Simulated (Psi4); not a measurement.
# BSiH3ClO (SMILES [SiH3]O[B]Cl) at UDSD-PBEP86/cc-pVDZ (density fitting for correlation)

What is the vertical ionisation energy of BSiH3ClO at UDSD-PBEP86/cc-pVDZ (density fitting for correlation)? 

Program for the calculation: Psi4 1.11.

## Step 1: The molecule

The species is BSiH3ClO (7 atoms), meant as a doublet with charge 0. As SMILES, `[SiH3]O[B]Cl`. The shape is that of a PBE0-D4/def2-TZVP optimisation. This is one conformer, not always the lowest.

Bond lengths: Si1–O2 1.667 Å, O2–B3 1.324 Å, B3–Cl4 1.747 Å, Si1–H5 1.480 Å, Si1–H6 1.482 Å, Si1–H7 1.480 Å. Angles: Si1–O2–B3 133.9°, O2–B3–Cl4 123.5°, O2–Si1–H5 107.1°, O2–Si1–H6 109.9°, O2–Si1–H7 107.2°, H5–Si1–H6 110.9°, H5–Si1–H7 110.6°, H6–Si1–H7 110.9°.

## Step 2: A single-point energy at UDSD-PBEP86/cc-pVDZ (density fitting for correlation)

calc.dat

```
memory 2.2 GB

molecule {
  0 2
  Si    -0.573000     0.775400     0.374800
  O      0.044900    -0.648400    -0.233600
  B      1.256200    -1.042100    -0.596600
  Cl     1.605000    -2.636800    -1.219100
  H     -1.201300     0.456800     1.676100
  H      0.515600     1.766600     0.541200
  H     -1.586300     1.260400    -0.588400
  symmetry c1
  no_reorient
  no_com
}

set basis cc-pVDZ
set reference uks
set puream true
set e_convergence 1e-09
set d_convergence 1e-08
set scf_type pk
set dft_radial_points 99
set dft_spherical_points 590
set num_frozen_docc 12
set maxiter 100

energy("dsd-pbep86")
print_variables()
```

Launch:

```sh
$ psi4 -i calc.dat -o calc.out -n 1
```

calc.out:

```text
[...]
  Running in c1 symmetry.
[...]
  Nuclear repulsion =  174.532067006571879
[...]
  Multiplicity = 2
[...]
  Nalpha       = 24
  Nbeta        = 23
[...]
    Number of basis functions: 79
[...]
   @UKS iter   1:  -850.44501387176661   -5.78505e-01   5.57789e-03 DIIS/ADIIS
[...]
   @UKS iter  13:  -850.53064668836214   -1.38698e-11   9.74503e-09 DIIS
[...]
   @S^2 Observed:                7.536618177E-01
[...]
    Orbital Energies [Eh]
    ---------------------
    Alpha Occupied:
       1A   -103.678808     2A    -67.904837     3A    -20.105964
       4A    -10.181130     5A     -7.746746     6A     -7.741646
       7A     -7.741428     8A     -7.407636     9A     -5.888499
      10A     -4.080182    11A     -4.077715    12A     -4.077621
      13A     -1.286798    14A     -1.025365    15A     -0.756965
      16A     -0.626404    17A     -0.576787    18A     -0.551971
      19A     -0.550257    20A     -0.453329    21A     -0.452514
      22A     -0.430185    23A     -0.422325    24A     -0.299438
    Alpha Virtual:
      25A      0.064144    26A      0.083745    27A      0.135821
[...]
  @UKS Final Energy:  -850.53064668836214
   => Energetics <=
    Nuclear Repulsion Energy =            174.5320670065718787
    One-Electron Energy =               -1521.7282303545291597
    Two-Electron Energy =                 514.5414561929160300
    DFT Exchange-Correlation Energy =     -17.8759395333208531
    Empirical Dispersion Energy =           0.0000000000000000
    VV10 Nonlocal Energy =                  0.0000000000000000
    Total Energy =                       -850.5306466883621397
[...]
 Multipole Moments:
 ------------------------------------------------------------------------------------
     Multipole            Electronic (a.u.)      Nuclear  (a.u.)        Total (a.u.)
 ------------------------------------------------------------------------------------
 L = 1.  Multiply by 2.5417464519 to convert [e a0] to [Debye]
 Dipole X            :        -45.0675333           44.6564960           -0.4110373
 Dipole Y            :         78.0080855          -77.2593739            0.7487115
 Dipole Z            :         35.6752937          -35.3386344            0.3366593
 Magnitude           :                                                    0.9180741
[...]
```

Run time: 15 s. Hardware: 1 thread of Intel Xeon 6975P-C (Granite Rapids), shared host; peak memory 1.1 GiB.

## Step 3: The singlet cation, same level

run.py

```python
import psi4

psi4.set_memory(2200000000)
psi4.set_num_threads(1)
psi4.core.set_output_file('psi4.out', False)

molecule = psi4.geometry("""
1 1
Si
O 1 1.667081
B 2 1.324393 1 133.86115
Cl 3 1.747065 2 123.47715 1 -179.8049
H 1 1.479746 2 107.12332 3 -121.62942
H 1 1.481626 5 110.93089 2 -119.91879
H 1 1.479782 5 110.62371 6 -123.52434
symmetry c1
""")

psi4.set_options({
    'basis': 'cc-pVDZ',
    'puream': True,
    'e_convergence': 1e-09,
    'd_convergence': 1e-08,
    'scf_type': 'pk',
    'dft_radial_points': 99,
    'dft_spherical_points': 590,
    'num_frozen_docc': 12,
})

E, wfn = psi4.energy('dsd-pbep86', molecule=molecule, return_wfn=True)
print(f'total energy {E:.8f} hartree = {E * 27.211386:.5f} eV')
```

Launch:

```sh
$ python run.py
```

psi4.out:

```text
[...]
  Running in c1 symmetry.
[...]
  Nuclear repulsion =  174.532044236239756
[...]
  Multiplicity = 1
[...]
  Nalpha       = 23
  Nbeta        = 23
[...]
    Number of basis functions: 79
[...]
   @RKS iter   1:  -850.11234921452706   -2.45841e-01   5.82723e-03 ADIIS/DIIS
[...]
   @RKS iter  12:  -850.22346147306246   -3.97904e-12   4.58094e-09 DIIS
[...]
    Orbital Energies [Eh]
    ---------------------
    Doubly Occupied:
       1A   -103.958339     2A    -68.075520     3A    -20.380185
       4A    -10.456530     5A     -8.021878     6A     -8.016366
       7A     -8.016109     8A     -7.754932     9A     -6.061655
      10A     -4.254281    11A     -4.249942    12A     -4.249615
      13A     -1.545282    14A     -1.280900    15A     -0.996470
      16A     -0.830639    17A     -0.815720    18A     -0.801187
      19A     -0.762735    20A     -0.680552    21A     -0.673013
      22A     -0.618595    23A     -0.607806
[...]
  @RKS Final Energy:  -850.22346147306246
   => Energetics <=
    Nuclear Repulsion Energy =            174.5320442362397557
    One-Electron Energy =               -1510.6690823365129290
    Two-Electron Energy =                 503.6837702849545622
    DFT Exchange-Correlation Energy =     -17.7701936577437749
    Empirical Dispersion Energy =           0.0000000000000000
    VV10 Nonlocal Energy =                  0.0000000000000000
    Total Energy =                       -850.2234614730624571
[...]
 Multipole Moments:
 ------------------------------------------------------------------------------------
     Multipole            Electronic (a.u.)      Nuclear  (a.u.)        Total (a.u.)
 ------------------------------------------------------------------------------------
 L = 1.  Multiply by 2.5417464519 to convert [e a0] to [Debye]
 Dipole X            :         -0.0039479            0.0066740            0.0027261
 Dipole Y            :         -2.8141929            1.8827956           -0.9313973
 Dipole Z            :          9.5424295           -9.8182696           -0.2758401
 Magnitude           :                                                    0.9713888
[...]
```

Standard output:

```text
total energy -850.48489575 hartree = -23142.87279 eV
```

Wall time 11 s (1 thread of Intel Xeon 6975P-C (Granite Rapids), shared host); peak memory 1.1 GiB.

## Step 4: What came out

Level: UDSD-PBEP86/cc-pVDZ (density fitting for correlation), 12 core orbitals frozen.

| quantity | value |
| --- | --- |
| doublet BSiH3ClO: total energy | -850.78361 Eh |
| doublet BSiH3ClO: HOMO energy (SCF part's orbitals) (highest over α and β) | -8.15 eV |
| doublet BSiH3ClO: LUMO energy (SCF part's orbitals) (lowest over α and β) | 0.93 eV |
| doublet BSiH3ClO: ⟨S²⟩ | 0.754 |
| singlet cation: total energy | -850.48490 Eh |
| singlet cation: HOMO energy (SCF part's orbitals) | -16.54 eV |
| singlet cation: LUMO energy (SCF part's orbitals) | -8.36 eV |
| singlet cation: HOMO–LUMO gap (SCF part's orbitals) | 8.18 eV |
| vertical ionisation energy (to the singlet cation) | 8.128 eV |

What this shows: The vertical ionisation energy comes to 8.13 eV (784 kJ/mol). Only the singlet of the ionised species was computed; a triplet could lie lower.
